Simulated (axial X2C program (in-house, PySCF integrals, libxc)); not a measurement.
**A two-component session on WP⁺: properties at the nuclei**

Aim: properties at the nuclei of WP⁺, with spin–orbit coupling in the Hamiltonian from the start.

Method: two-component X2C with atomic mean-field terms, W dyall-cv3z, P dyall-v3z; program: an in-house X2C program for linear molecules on PySCF integrals.

All values are calculated.

**1. Input**

Contents of task.json:

```json
{
 "zs": [
  74,
  15
 ],
 "q": 1,
 "bas": [
  "dyall-cv3z",
  "dyall-v3z"
 ],
 "r0": 2.22,
 "levels": [
  "PBE0",
  "HF",
  "PBE50",
  "PBE",
  "B3LYP"
 ],
 "nst": 3
}
```

Keys: zs atomic numbers; q charge; bas basis sets; r0 starting distance in Å; levels methods (HF also brings MP2); nst determinants followed.

Run with:

```bash
$ python soeom.py task.json out
```

Nuclei are Gaussian, cores are contracted, and the Gaunt term is on.

**2. Expectation values, lowest determinant**

R = 2.101 Å. State: Ω = 1 (excess of +ω over −ω: ω = -1/2, ω = 3/2).

Output of the PBE0 run:

```text
two-component X2C + atomic mean field  PBE0
basis functions 231  fitting functions 1184  grid points 5078
iter        total energy     max residual
   1     -16483.992806987     2.37e-05
   2     -16483.992807048     2.06e-05
   3     -16483.992807070     2.75e-05
   4     -16483.992807105     1.49e-05
   5     -16483.992807131     3.82e-06
   6     -16483.992807136     1.42e-06
   7     -16483.992807136     1.31e-06
converged
one-electron -23142.02394825  Coulomb 6743.92998828  exact exchange -86.43709305  xc functional -264.98191109  nuclear repulsion 279.57482348  atomic mean-field constant -14.05466650
```

The highest occupied spinor is 52% W s, 23% W d, 21% P p.

```csv
level,Eeff magnitude (GV/cm),Ws magnitude W (kHz),A∥/gI W (MHz),qzz W (a.u.),A∥/gI P (MHz),qzz P (a.u.)
PBE0,13.1,12.1,-4840,-5.83,-62.2,-1.69
HF,21.5,20.2,-4410,-5.77,-65.5,-1.79
PBE50,12.5,11.4,-4810,-5.64,-78.2,-1.80
PBE,13.4,12.4,-4810,-6.29,-45.3,-1.53
B3LYP,12.3,11,-4750,-5.94,-44.3,-1.69
```

Eeff is the effective electric field on the electron dipole moment in this Ω state and Ws the scalar–pseudoscalar constant (defined with the proton number Z and per Ω); A∥ is the parallel hyperfine constant, which follows by multiplying with the nuclear g factor gI = μI/(I μN); qzz is the electric field gradient, eQq0 = 234.96 MHz × Q/barn × qzz. The operators were transformed with the bare-nucleus X2C matrices.

**3. Expectation values, a higher determinant**

R = 2.101 Å. State: Ω = 1 (excess of +ω over −ω: ω = -3/2, ω = 5/2), 0.51 eV above the lowest in the PBE0 search for states (made at or near this distance, with looser thresholds).

Output of the PBE0 run:

```text
two-component X2C + atomic mean field  PBE0
basis functions 231  fitting functions 1184  grid points 5078
iter        total energy     max residual
   1     -16483.974113201     1.98e-05
   2     -16483.974113232     1.98e-05
   3     -16483.974113240     1.74e-05
   4     -16483.974113262     8.54e-06
   5     -16483.974113271     6.00e-06
   6     -16483.974113273     1.57e-06
converged
one-electron -23145.24033808  Coulomb 6747.25223677  exact exchange -86.45875211  xc functional -265.04741682  nuclear repulsion 279.57482348  atomic mean-field constant -14.05466650
```

The highest occupied spinor is 99% W d.

```csv
level,Eeff magnitude (GV/cm),Ws magnitude W (kHz),A∥/gI W (MHz),qzz W (a.u.),A∥/gI P (MHz),qzz P (a.u.)
PBE0,14.7,14,-1910,0.30,27.5,-1.55
HF,14.8,13.7,-3920,1.52,49.6,-1.83
PBE50,14.2,13.4,-2760,0.89,55.8,-1.66
PBE,13.5,12.9,-836,-0.46,0.259,-1.41
B3LYP,12.9,12.1,-1540,0.13,3.77,-1.55
```

**4. Expectation values, a higher determinant**

R = 2.101 Å. State: Ω = 3 (excess of +ω over −ω: ω = 1/2, ω = 5/2), 0.52 eV above the lowest in the PBE0 search for states (made at or near this distance, with looser thresholds).

Output of the PBE0 run:

```text
two-component X2C + atomic mean field  PBE0
basis functions 231  fitting functions 1184  grid points 5078
iter        total energy     max residual
   1     -16483.973676016     3.09e-05
   2     -16483.973675725     1.05e-04
   3     -16483.973676046     8.93e-06
   4     -16483.973676051     1.02e-05
   5     -16483.973676056     6.67e-06
   6     -16483.973676065     6.61e-06
   7     -16483.973676070     5.17e-06
   8     -16483.973676075     5.42e-06
   9     -16483.973676085     4.58e-06
  10     -16483.973676099     3.50e-06
  11     -16483.973676110     8.47e-07
  12     -16483.973676110     3.61e-07
converged
one-electron -23142.19084892  Coulomb 6744.11158349  exact exchange -86.43436544  xc functional -264.98020222  nuclear repulsion 279.57482348  atomic mean-field constant -14.05466650
```

The highest occupied spinor is 47% W s, 28% W d, 20% P p.

```csv
level,Eeff magnitude (GV/cm),Ws magnitude W (kHz),A∥/gI W (MHz),qzz W (a.u.),A∥/gI P (MHz),qzz P (a.u.)
PBE0,9.59,3.28,2250,-4.89,34.2,-1.87
HF,18.9,5.96,2200,-6.05,20.2,-1.80
PBE50,6.39,2.23,2090,-3.98,49.9,-2.16
PBE,10.7,3.62,2240,-4.81,33,-1.70
B3LYP,9.78,3.24,2300,-5.44,25.1,-1.82
```

**5. What came out**

| quantity | value |
| --- | --- |
| lowest determinant | Ω = 1 (excess of +ω over −ω: ω = -1/2, ω = 3/2) |
| Eeff magnitude (GV/cm), PBE0 | 13.1 |
| Ws magnitude W (kHz), PBE0 | 12.1 |
| A∥/gI W (MHz), PBE0 | -4840 |
| qzz W (a.u.), PBE0 | -5.83 |
| higher determinant | Ω = 1 (excess of +ω over −ω: ω = -3/2, ω = 5/2) |
| Eeff magnitude (GV/cm), PBE0, higher determinant | 14.7 |
| Ws magnitude W (kHz), PBE0, higher determinant | 14 |
| A∥/gI W (MHz), PBE0, higher determinant | -1910 |
| qzz W (a.u.), PBE0, higher determinant | 0.30 |
| higher determinant | Ω = 3 (excess of +ω over −ω: ω = 1/2, ω = 5/2) |
| Eeff magnitude (GV/cm), PBE0, higher determinant | 9.59 |
| Ws magnitude W (kHz), PBE0, higher determinant | 3.28 |
| A∥/gI W (MHz), PBE0, higher determinant | 2250 |
| qzz W (a.u.), PBE0, higher determinant | -4.89 |

**Reading.** In the first state, the effective field runs from 12.3 to 21.5 GV/cm over the mean-field levels. The expectation values come from single determinants, which for open shells can mix terms of unlike spin or miss the lowest Ω, so a determinant need not be a state. Eeff is the effective electric field on the electron dipole moment in this Ω state and Ws the scalar–pseudoscalar constant (defined with the proton number Z and per Ω); A∥ is the parallel hyperfine constant, which follows by multiplying with the nuclear g factor gI = μI/(I μN); qzz is the electric field gradient, eQq0 = 234.96 MHz × Q/barn × qzz. The operators were transformed with the bare-nucleus X2C matrices.

Timing: 3 timed runs behind this (inputs of 2 atoms) took 5.3 to 7.9 s of wall time each, on one thread of Arm Neoverse V2. The hosts were shared with other jobs, which can slow a run.
